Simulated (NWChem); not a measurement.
Ionisation of diethyl ether (C4H10O)

SMILES: C(C)OCC
```xyz
15

C      2.2993     0.4114    -0.1368
C      0.8131     0.6720    -0.0656
O      0.1733    -0.4906     0.3811
C     -1.2047    -0.3691     0.6033
C     -2.0379    -0.3531    -0.6671
H      2.6885     0.1285     0.8525
H      2.5116    -0.4134    -0.8332
H      2.8367     1.3068    -0.4829
H      0.6015     1.5145     0.6272
H      0.4375     0.9833    -1.0615
H     -1.4172     0.5368     1.2090
H     -1.4884    -1.2377     1.2191
H     -3.1110    -0.3516    -0.4212
H     -1.8248    -1.2452    -1.2756
H     -1.8399     0.5363    -1.2846
```
Charge 0, spin multiplicity 1.

All runs are NWChem calculations. The geometry was optimised at PBE0/def2-SVP, with no frequency check, so it may be a saddle point. It is one conformer; others weren't searched.

Basis set: def2-SVP. The species with one electron less has spin multiplicity 2 and keeps the geometry of the parent. Δ marks differences of total energies (open shells unrestricted; coupled cluster on restricted open-shell references).

The correlated methods keep 5 core orbitals frozen. B3LYP has NWChem's definition, with VWN1-RPA local correlation. The stability of the SCF solutions was not checked.

### Question
For the first vertical ionisation energy, evGW@PBE gives 9.50 eV and ΔBP86 gives 9.23 eV. What do ΔPBE, ΔB3LYP, G0W0@PBE0 give?

### Answer
ΔPBE: 9.13 eV; ΔB3LYP: 9.44 eV; G0W0@PBE0: 9.07 eV.
